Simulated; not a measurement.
A first try at a scan of ordered alloys across composition of Ti-Li mixtures, using the DFT code, driven from Python.

Script `alloy_ti.py`:
```python
"""Ordered Ti-Li cells across composition, after relaxing atoms and volume at fixed cell shape."""

from collections import Counter

import dft as az
import numpy as np


def fcc(first, a):
    return (
        az.Lattice.fcc(a)
        .space_group(225)
        .atom(first, (0, 0, 0))
        .primitive()
    )

A_FIRST, A_LAST = 4.13, 4.42


def ground_state(name, crystal):
    calc = (
        crystal.calculation()
        .functional("PBEsol")
        .basis(420)
        .kpoints(spacing=0.3)
        .occupations("cold", width=0.1)
        .band_table()
    )
    calc = calc.relax(force_tolerance=0.01, max_steps=30, fix_cell=["shape"])
    return calc.run()


def volume_per_atom(outcome):
    return abs(np.linalg.det(outcome.lattice.cell_ang)) / len(outcome.lattice.sites)


def counts(outcome):
    return Counter(site.symbol for site in outcome.lattice.sites)


def main() -> None:
    # ordered cells: the first k mixed sites take the second element
    phases = {}
    for k in range(4 + 1):
        a = A_FIRST + (A_LAST - A_FIRST) * k / 4
        cell = fcc("Ti", a).conventional().resolved()
        sites = [site.position for site in cell.sites if site.symbol == "Ti"]
        for position in sites[:k]:
            cell = cell.substitution("Li", at=position, replaces="Ti")
        phases[f"Ti{4 - k}Li{k}"] = cell.resolved()

    done = {name: ground_state(name, crystal) for name, crystal in phases.items()}

    # mixing quantities against the straight line between the end members, both on this lattice
    x = {name: counts(o)["Li"] / (counts(o)["Ti"] + counts(o)["Li"]) for name, o in done.items()}
    first, last = min(x, key=x.get), max(x, key=x.get)
    energy = {name: o.report()["energy_sigma0_ev"] / len(o.lattice.sites) for name, o in done.items()}
    volume = {name: volume_per_atom(o) for name, o in done.items()}
    rows = []
    for name in sorted(done, key=x.get):
        line = lambda table: (1 - x[name]) * table[first] + x[name] * table[last]
        rows.append((name, x[name], 1000 * (energy[name] - line(energy)), volume[name], 100 * (volume[name] / line(volume) - 1)))
    print("      cell       x(Li)  E_mix (meV/atom)  V (A^3/atom)  excess V (%)")
    for row in rows:
        print(f"{str(row[0]):>10}  {row[1]:10.3f}  {row[2]:+16.1f}  {row[3]:12.3f}  {row[4]:+12.2f}")
    # a fit of these few cells to Omega x(1 - x); small periodic cells, not a random solution
    shape = np.array([row[1] * (1 - row[1]) for row in rows])
    print("Omega =", round(float(shape @ [row[2] for row in rows] / (shape @ shape)), 1), "meV/atom")


if __name__ == "__main__":
    main()
```

Output of `python alloy_ti.py`:
```text
Traceback (most recent call last):
  File "alloy_ti.py", line 72, in <module>
    main()
    ~~~~^^
  File "alloy_ti.py", line 57, in main
    energy = {name: o.report()["energy_sigma0_ev"] / len(o.lattice.sites) for name, o in done.items()}
                    ~~~~~~~~^^
TypeError: 'dict' object is not callable
```

What is wrong, and how is it mended?

The fault: report is a dict, not a method. The correction:

`alloy_ti.py`
```python
"""Ordered Ti-Li cells across composition, after relaxing atoms and volume at fixed cell shape."""

from collections import Counter

import dft as az
import numpy as np


def fcc(first, a):
    return (
        az.Lattice.fcc(a)
        .space_group(225)
        .atom(first, (0, 0, 0))
        .primitive()
    )

A_FIRST, A_LAST = 4.13, 4.42


def ground_state(name, crystal):
    calc = (
        crystal.calculation()
        .functional("PBEsol")
        .basis(420)
        .kpoints(spacing=0.3)
        .occupations("cold", width=0.1)
        .band_table()
    )
    calc = calc.relax(force_tolerance=0.01, max_steps=30, fix_cell=["shape"])
    return calc.run()


def volume_per_atom(outcome):
    return abs(np.linalg.det(outcome.lattice.cell_ang)) / len(outcome.lattice.sites)


def counts(outcome):
    return Counter(site.symbol for site in outcome.lattice.sites)


def main() -> None:
    # ordered cells: the first k mixed sites take the second element
    phases = {}
    for k in range(4 + 1):
        a = A_FIRST + (A_LAST - A_FIRST) * k / 4
        cell = fcc("Ti", a).conventional().resolved()
        sites = [site.position for site in cell.sites if site.symbol == "Ti"]
        for position in sites[:k]:
            cell = cell.substitution("Li", at=position, replaces="Ti")
        phases[f"Ti{4 - k}Li{k}"] = cell.resolved()

    done = {name: ground_state(name, crystal) for name, crystal in phases.items()}

    # mixing quantities against the straight line between the end members, both on this lattice
    x = {name: counts(o)["Li"] / (counts(o)["Ti"] + counts(o)["Li"]) for name, o in done.items()}
    first, last = min(x, key=x.get), max(x, key=x.get)
    energy = {name: o.report["energy_sigma0_ev"] / len(o.lattice.sites) for name, o in done.items()}
    volume = {name: volume_per_atom(o) for name, o in done.items()}
    rows = []
    for name in sorted(done, key=x.get):
        line = lambda table: (1 - x[name]) * table[first] + x[name] * table[last]
        rows.append((name, x[name], 1000 * (energy[name] - line(energy)), volume[name], 100 * (volume[name] / line(volume) - 1)))
    print("      cell       x(Li)  E_mix (meV/atom)  V (A^3/atom)  excess V (%)")
    for row in rows:
        print(f"{str(row[0]):>10}  {row[1]:10.3f}  {row[2]:+16.1f}  {row[3]:12.3f}  {row[4]:+12.2f}")
    # a fit of these few cells to Omega x(1 - x); small periodic cells, not a random solution
    shape = np.array([row[1] * (1 - row[1]) for row in rows])
    print("Omega =", round(float(shape @ [row[2] for row in rows] / (shape @ shape)), 1), "meV/atom")


if __name__ == "__main__":
    main()
```

With that change:

Running `python alloy_ti.py` prints:
```text
      cell       x(Li)  E_mix (meV/atom)  V (A^3/atom)  excess V (%)
    Ti4Li0       0.000              +0.0        16.668         +0.00
    Ti3Li1       0.250            +274.8        15.923         -9.24
    Ti2Li2       0.500            +495.2        15.699        -14.77
    Ti1Li3       0.750            +559.7        17.657         -8.49
    Ti0Li4       1.000              +0.0        20.171         +0.00
Omega = 2110.3 meV/atom
```

Notes:
- For the metals among these phases the mesh is modest: differences between phases can be off by up to 40 meV an atom.
- Atoms and volume are relaxed with the cell's shape held, which in cells of lower than cubic symmetry can hide stresses and shift volumes.
- These are small ordered cells, with both end members on the same lattice, which need not be their own; they aren't random solutions. Differences under about 40 meV an atom lie within the error of mesh and functional.
- The cells are prototypes set up for this calculation and needn't exist.
- It ran for 26 s on 1 thread of Arm Neoverse V2, with other jobs on the host, peak memory 0.43 GiB.

(Lines on the test bed's own set-up are left out of the output.)
